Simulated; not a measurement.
Born–Oppenheimer molecular dynamics of a periodic cell of 31 atoms, In8Cu7O16 (host InCuO2, host structure P6_3/mmc, one Cu atom removed), cell charge -1. It starts from an unrelaxed structure (largest force component 1.22 eV/Å).

These are results of DFT PBE, scalar-relativistic, plane waves, PAW, not measurements. Settings: cutoff 420 eV, k mesh 1x2x1, fermi-dirac smearing 0.05 eV, no spin polarisation.

| Quantity | Value |
| --- | --- |
| ensemble | NVT, Nosé–Hoover chain |
| time step | 1 fs |
| steps asked | 180 |
| set temperature | 1500 K |
| thermostat | time constant 50 fs, chain length 3 |
| seed | 973257 |

Frames 1 fs apart, positions in Å, forces in eV/Å.

Velocities at 10.0 fs (Å/ps):

```
In -2.17 -4.89 -0.44
In 1.63 4.98 -1.34
Cu -3.42 -1.60 -4.48
O -19.94 -6.79 -1.16
O -0.93 -0.38 -8.80
O 0.94 -4.38 -6.54
O -14.00 0.50 8.09
In 2.97 1.53 -0.49
In 5.51 5.05 6.78
Cu -4.64 0.76 1.15
Cu -6.62 1.32 -6.11
O 5.60 7.98 -0.27
O -1.75 8.71 -1.67
O -0.45 -3.47 1.75
O -16.26 6.57 1.99
In 0.99 3.62 -4.00
In -1.35 -2.66 3.44
Cu 2.67 -5.72 -2.35
Cu 5.53 -5.78 2.42
O -6.36 2.64 -8.07
O -0.07 1.16 -1.42
O 7.07 -2.02 -3.59
O -2.24 -4.32 1.36
In -0.40 2.36 -4.80
In -0.69 -4.87 3.39
Cu 7.73 -0.01 8.30
Cu -0.11 2.87 -2.59
O 3.16 11.04 7.16
O -3.10 -9.50 -0.53
O 3.20 -12.03 10.29
O -5.95 -0.10 -2.39
```

```xyz
31
Lattice="-3.4508 -5.9769 0.0000 5.1761 -2.9884 0.0000 0.0000 0.0000 11.7815" Properties=species:S:1:pos:R:3:forces:R:3 time_fs=10.0 energy_less_start_eV=1.026 T=1237
In -0.025 -6.029 -0.003 0.72 1.05 -0.15
In 0.014 -5.926 5.876 0.50 -0.70 0.30
Cu -0.033 -4.001 2.904 -0.28 -0.01 -0.52
O -0.213 -4.064 1.065 0.77 0.39 0.35
O 1.713 -4.990 6.910 0.14 0.26 -0.56
O 0.018 -4.047 4.718 -0.25 0.80 1.13
O 1.572 -4.983 10.749 0.65 0.38 0.83
In -1.689 -2.974 -0.004 -1.98 0.15 0.02
In -1.665 -2.936 5.959 -1.55 -0.76 -0.30
Cu 3.403 -3.978 2.959 0.21 0.11 -0.32
Cu -0.066 -1.980 8.763 -0.14 0.22 2.16
O 3.517 -3.910 1.068 -0.57 0.14 0.55
O -0.027 -1.884 6.979 0.39 -1.10 -0.80
O 3.443 -4.025 4.831 0.09 0.20 -0.26
O -0.191 -1.921 10.750 1.35 -0.25 -1.60
In 1.737 -2.947 -0.039 -0.70 -1.58 -0.09
In 1.710 -3.013 5.925 0.64 -0.31 -0.07
Cu 1.752 -1.054 2.927 -0.08 0.12 -0.85
Cu 3.507 -2.051 8.865 -0.18 0.14 -0.91
O 1.657 -0.958 0.990 0.30 -0.58 0.67
O 3.452 -1.973 6.947 -0.12 -0.36 0.69
O 1.806 -1.011 4.750 -0.43 -0.26 0.87
O 3.421 -2.039 10.709 0.32 0.23 0.01
In -0.004 0.022 -0.049 -0.13 0.53 0.36
In -0.007 -0.052 5.926 -0.04 1.09 -0.65
Cu 1.803 -6.972 3.027 -0.08 -0.13 0.18
Cu -1.725 -4.950 8.808 -0.21 -0.28 0.46
O 1.767 -6.846 1.156 -0.42 -0.64 -0.09
O -1.773 -5.086 6.978 0.82 0.56 -0.26
O 1.756 -7.103 4.931 0.08 0.64 -0.94
O -1.788 -4.979 10.676 0.16 -0.03 -0.20
31
Lattice="-3.4508 -5.9769 0.0000 5.1761 -2.9884 0.0000 0.0000 0.0000 11.7815" Properties=species:S:1:pos:R:3:forces:R:3 time_fs=11.0 energy_less_start_eV=1.204 T=1192
In -0.027 -6.034 -0.004 0.70 1.09 -0.09
In 0.015 -5.921 5.874 0.46 -0.81 0.27
Cu -0.036 -4.002 2.899 -0.29 -0.01 -0.53
O -0.232 -4.071 1.064 0.85 0.37 0.40
O 1.712 -4.990 6.901 0.15 0.27 -0.48
O 0.019 -4.051 4.712 -0.24 0.84 1.17
O 1.558 -4.982 10.758 0.71 0.43 0.76
In -1.687 -2.973 -0.005 -2.12 0.13 0.07
In -1.659 -2.931 5.965 -1.62 -0.86 -0.38
Cu 3.399 -3.977 2.960 0.22 0.11 -0.34
Cu -0.072 -1.979 8.757 -0.15 0.22 2.27
O 3.522 -3.902 1.068 -0.63 0.12 0.58
O -0.028 -1.875 6.977 0.42 -1.22 -0.77
O 3.442 -4.029 4.833 0.08 0.20 -0.28
O -0.207 -1.915 10.752 1.45 -0.26 -1.73
In 1.738 -2.943 -0.043 -0.74 -1.64 -0.04
In 1.709 -3.016 5.928 0.70 -0.24 -0.14
Cu 1.755 -1.060 2.924 -0.08 0.13 -0.87
Cu 3.513 -2.057 8.868 -0.19 0.15 -0.97
O 1.650 -0.956 0.982 0.34 -0.63 0.72
O 3.451 -1.972 6.946 -0.13 -0.39 0.75
O 1.813 -1.013 4.747 -0.45 -0.28 0.88
O 3.419 -2.043 10.710 0.34 0.27 -0.03
In -0.004 0.024 -0.054 -0.14 0.55 0.40
In -0.007 -0.057 5.930 -0.04 1.21 -0.74
Cu 1.811 -6.972 3.035 -0.09 -0.14 0.18
Cu -1.725 -4.947 8.805 -0.22 -0.30 0.48
O 1.770 -6.835 1.163 -0.44 -0.66 -0.09
O -1.776 -5.096 6.977 0.89 0.61 -0.22
O 1.760 -7.115 4.941 0.09 0.74 -1.01
O -1.794 -4.979 10.674 0.18 -0.01 -0.23
31
Lattice="-3.4508 -5.9769 0.0000 5.1761 -2.9884 0.0000 0.0000 0.0000 11.7815" Properties=species:S:1:pos:R:3:forces:R:3 time_fs=12.0 energy_less_start_eV=1.385 T=1146
In -0.029 -6.039 -0.004 0.68 1.14 -0.04
In 0.017 -5.916 5.873 0.42 -0.92 0.25
Cu -0.040 -4.004 2.894 -0.31 -0.01 -0.53
O -0.252 -4.077 1.063 0.93 0.34 0.44
O 1.711 -4.990 6.892 0.16 0.28 -0.39
O 0.020 -4.055 4.706 -0.23 0.88 1.20
O 1.544 -4.981 10.766 0.77 0.48 0.69
In -1.684 -2.971 -0.005 -2.26 0.10 0.12
In -1.654 -2.926 5.972 -1.70 -0.96 -0.45
Cu 3.394 -3.976 2.961 0.23 0.12 -0.35
Cu -0.079 -1.978 8.752 -0.17 0.23 2.37
O 3.527 -3.894 1.068 -0.69 0.11 0.61
O -0.030 -1.868 6.975 0.44 -1.34 -0.72
O 3.442 -4.032 4.834 0.07 0.21 -0.30
O -0.222 -1.908 10.752 1.54 -0.26 -1.85
In 1.739 -2.940 -0.047 -0.78 -1.69 0.01
In 1.707 -3.018 5.931 0.76 -0.18 -0.21
Cu 1.758 -1.065 2.922 -0.09 0.14 -0.88
Cu 3.518 -2.062 8.870 -0.21 0.17 -1.02
O 1.644 -0.954 0.974 0.38 -0.68 0.77
O 3.451 -1.971 6.945 -0.14 -0.41 0.81
O 1.820 -1.016 4.744 -0.46 -0.30 0.88
O 3.417 -2.047 10.712 0.36 0.30 -0.08
In -0.004 0.027 -0.058 -0.14 0.57 0.43
In -0.008 -0.061 5.933 -0.04 1.33 -0.83
Cu 1.819 -6.972 3.044 -0.09 -0.14 0.16
Cu -1.726 -4.945 8.803 -0.23 -0.31 0.49
O 1.772 -6.825 1.171 -0.46 -0.67 -0.09
O -1.778 -5.105 6.977 0.95 0.65 -0.18
O 1.763 -7.126 4.950 0.10 0.83 -1.07
O -1.800 -4.979 10.671 0.20 0.01 -0.27
31
Lattice="-3.4508 -5.9769 0.0000 5.1761 -2.9884 0.0000 0.0000 0.0000 11.7815" Properties=species:S:1:pos:R:3:forces:R:3 time_fs=13.0 energy_less_start_eV=1.565 T=1101
In -0.031 -6.044 -0.004 0.66 1.17 0.02
In 0.019 -5.911 5.872 0.37 -1.03 0.22
Cu -0.043 -4.005 2.890 -0.32 -0.01 -0.50
O -0.270 -4.084 1.063 1.01 0.31 0.49
O 1.710 -4.990 6.882 0.18 0.28 -0.30
O 0.020 -4.058 4.701 -0.22 0.91 1.22
O 1.532 -4.980 10.776 0.83 0.52 0.61
In -1.681 -2.970 -0.006 -2.38 0.08 0.16
In -1.649 -2.921 5.979 -1.77 -1.05 -0.53
Cu 3.389 -3.975 2.962 0.25 0.13 -0.37
Cu -0.086 -1.976 8.746 -0.19 0.23 2.44
O 3.532 -3.886 1.069 -0.73 0.09 0.63
O -0.031 -1.861 6.972 0.47 -1.46 -0.65
O 3.442 -4.035 4.836 0.07 0.21 -0.31
O -0.236 -1.902 10.752 1.62 -0.26 -1.95
In 1.740 -2.936 -0.051 -0.81 -1.74 0.06
In 1.706 -3.021 5.935 0.82 -0.11 -0.27
Cu 1.760 -1.071 2.919 -0.10 0.15 -0.87
Cu 3.523 -2.068 8.872 -0.23 0.18 -1.07
O 1.639 -0.952 0.967 0.41 -0.73 0.81
O 3.451 -1.970 6.945 -0.15 -0.44 0.86
O 1.826 -1.018 4.742 -0.48 -0.32 0.87
O 3.415 -2.051 10.713 0.39 0.34 -0.12
In -0.005 0.029 -0.063 -0.15 0.59 0.47
In -0.009 -0.066 5.936 -0.04 1.46 -0.91
Cu 1.826 -6.972 3.052 -0.10 -0.15 0.15
Cu -1.726 -4.942 8.800 -0.24 -0.32 0.49
O 1.775 -6.815 1.178 -0.48 -0.69 -0.09
O -1.780 -5.113 6.976 1.01 0.70 -0.13
O 1.766 -7.137 4.959 0.10 0.92 -1.13
O -1.806 -4.979 10.668 0.22 0.03 -0.29
31
Lattice="-3.4508 -5.9769 0.0000 5.1761 -2.9884 0.0000 0.0000 0.0000 11.7815" Properties=species:S:1:pos:R:3:forces:R:3 time_fs=14.0 energy_less_start_eV=1.741 T=1057
In -0.033 -6.048 -0.005 0.63 1.21 0.09
In 0.021 -5.906 5.871 0.32 -1.13 0.19
Cu -0.047 -4.007 2.885 -0.33 -0.01 -0.47
O -0.288 -4.090 1.062 1.07 0.28 0.52
O 1.710 -4.990 6.873 0.19 0.28 -0.21
O 0.021 -4.061 4.697 -0.21 0.95 1.22
O 1.519 -4.979 10.785 0.89 0.57 0.54
In -1.679 -2.968 -0.006 -2.50 0.07 0.20
In -1.644 -2.917 5.986 -1.84 -1.15 -0.60
Cu 3.385 -3.974 2.963 0.26 0.13 -0.38
Cu -0.092 -1.975 8.741 -0.20 0.23 2.50
O 3.536 -3.878 1.070 -0.77 0.06 0.64
O -0.032 -1.855 6.969 0.50 -1.58 -0.56
O 3.441 -4.038 4.837 0.06 0.22 -0.33
O -0.249 -1.896 10.750 1.68 -0.26 -2.03
In 1.741 -2.933 -0.055 -0.84 -1.78 0.11
In 1.705 -3.024 5.938 0.87 -0.04 -0.34
Cu 1.763 -1.077 2.916 -0.10 0.16 -0.86
Cu 3.529 -2.074 8.874 -0.24 0.20 -1.11
O 1.633 -0.951 0.961 0.44 -0.77 0.84
O 3.451 -1.970 6.945 -0.16 -0.46 0.91
O 1.832 -1.021 4.740 -0.49 -0.33 0.85
O 3.414 -2.055 10.714 0.41 0.37 -0.17
In -0.005 0.032 -0.068 -0.15 0.60 0.51
In -0.009 -0.070 5.939 -0.04 1.58 -1.00
Cu 1.834 -6.972 3.061 -0.11 -0.15 0.12
Cu -1.726 -4.939 8.798 -0.25 -0.34 0.49
O 1.777 -6.805 1.185 -0.50 -0.70 -0.09
O -1.781 -5.121 6.975 1.07 0.74 -0.09
O 1.770 -7.148 4.967 0.10 1.00 -1.18
O -1.811 -4.980 10.666 0.24 0.05 -0.31
31
Lattice="-3.4508 -5.9769 0.0000 5.1761 -2.9884 0.0000 0.0000 0.0000 11.7815" Properties=species:S:1:pos:R:3:forces:R:3 time_fs=15.0 energy_less_start_eV=1.910 T=1015
In -0.035 -6.053 -0.005 0.60 1.24 0.15
In 0.022 -5.902 5.869 0.27 -1.23 0.16
Cu -0.050 -4.009 2.880 -0.34 -0.01 -0.42
O -0.306 -4.096 1.062 1.13 0.25 0.55
O 1.709 -4.990 6.863 0.21 0.28 -0.12
O 0.021 -4.063 4.694 -0.20 0.98 1.20
O 1.507 -4.977 10.795 0.96 0.61 0.47
In -1.677 -2.966 -0.007 -2.60 0.06 0.24
In -1.639 -2.912 5.992 -1.91 -1.24 -0.68
Cu 3.380 -3.974 2.964 0.27 0.14 -0.38
Cu -0.099 -1.973 8.737 -0.21 0.24 2.54
O 3.540 -3.869 1.071 -0.81 0.04 0.64
O -0.032 -1.850 6.965 0.53 -1.69 -0.47
O 3.441 -4.041 4.838 0.05 0.23 -0.34
O -0.262 -1.890 10.747 1.73 -0.26 -2.09
In 1.742 -2.930 -0.059 -0.87 -1.83 0.15
In 1.704 -3.026 5.942 0.92 0.03 -0.40
Cu 1.766 -1.082 2.913 -0.11 0.17 -0.83
Cu 3.534 -2.079 8.876 -0.26 0.21 -1.14
O 1.627 -0.950 0.955 0.47 -0.80 0.87
O 3.450 -1.970 6.946 -0.16 -0.48 0.94
O 1.838 -1.023 4.739 -0.50 -0.34 0.82
O 3.412 -2.059 10.715 0.42 0.40 -0.21
In -0.006 0.034 -0.072 -0.16 0.60 0.55
In -0.010 -0.075 5.942 -0.04 1.71 -1.08
Cu 1.841 -6.973 3.069 -0.12 -0.15 0.09
Cu -1.726 -4.936 8.796 -0.26 -0.35 0.48
O 1.779 -6.796 1.192 -0.51 -0.71 -0.09
O -1.782 -5.129 6.974 1.11 0.77 -0.04
O 1.773 -7.157 4.974 0.10 1.08 -1.22
O -1.817 -4.980 10.662 0.26 0.08 -0.33
31
Lattice="-3.4508 -5.9769 0.0000 5.1761 -2.9884 0.0000 0.0000 0.0000 11.7815" Properties=species:S:1:pos:R:3:forces:R:3 time_fs=16.0 energy_less_start_eV=2.071 T=975
In -0.037 -6.057 -0.006 0.57 1.27 0.21
In 0.024 -5.897 5.868 0.22 -1.33 0.13
Cu -0.054 -4.010 2.875 -0.34 -0.01 -0.35
O -0.322 -4.101 1.063 1.18 0.21 0.57
O 1.709 -4.989 6.853 0.23 0.26 -0.02
O 0.021 -4.064 4.691 -0.20 1.00 1.17
O 1.496 -4.974 10.805 1.02 0.65 0.39
In -1.675 -2.965 -0.007 -2.69 0.06 0.27
In -1.635 -2.907 5.999 -1.98 -1.34 -0.75
Cu 3.376 -3.973 2.965 0.28 0.15 -0.39
Cu -0.106 -1.972 8.733 -0.22 0.24 2.56
O 3.543 -3.861 1.073 -0.84 0.01 0.63
O -0.033 -1.846 6.961 0.57 -1.79 -0.36
O 3.441 -4.044 4.838 0.05 0.23 -0.35
O -0.273 -1.884 10.742 1.76 -0.27 -2.13
In 1.742 -2.927 -0.063 -0.89 -1.87 0.20
In 1.703 -3.029 5.945 0.97 0.10 -0.47
Cu 1.768 -1.088 2.910 -0.11 0.17 -0.79
Cu 3.540 -2.085 8.877 -0.27 0.22 -1.17
O 1.623 -0.950 0.949 0.50 -0.84 0.89
O 3.450 -1.970 6.947 -0.15 -0.50 0.97
O 1.844 -1.026 4.738 -0.51 -0.36 0.78
O 3.411 -2.062 10.716 0.44 0.44 -0.26
In -0.006 0.037 -0.077 -0.16 0.59 0.59
In -0.011 -0.079 5.945 -0.03 1.84 -1.17
Cu 1.849 -6.973 3.077 -0.13 -0.15 0.06
Cu -1.727 -4.934 8.793 -0.27 -0.36 0.47
O 1.781 -6.787 1.198 -0.52 -0.72 -0.09
O -1.782 -5.136 6.973 1.15 0.80 0.00
O 1.777 -7.167 4.981 0.10 1.15 -1.25
O -1.822 -4.980 10.659 0.28 0.10 -0.34
```

Of the whole run (180 fs, mean temperature of the second half 1201 K): The conserved energy stayed within 0.15 meV per atom of its start (net change 0.095 meV per atom), so the integration is sound. The mean temperature of the second half is 20 % below the set value. A run of 0.18 ps of so small a system gives no equilibrium averages. Limits of this set-up: coarse k mesh, charged cell in a uniform background, uncorrected.

The run took 15 min on 2 threads of Arm Neoverse V2, on a shared host, peak memory 1.3 GiB.
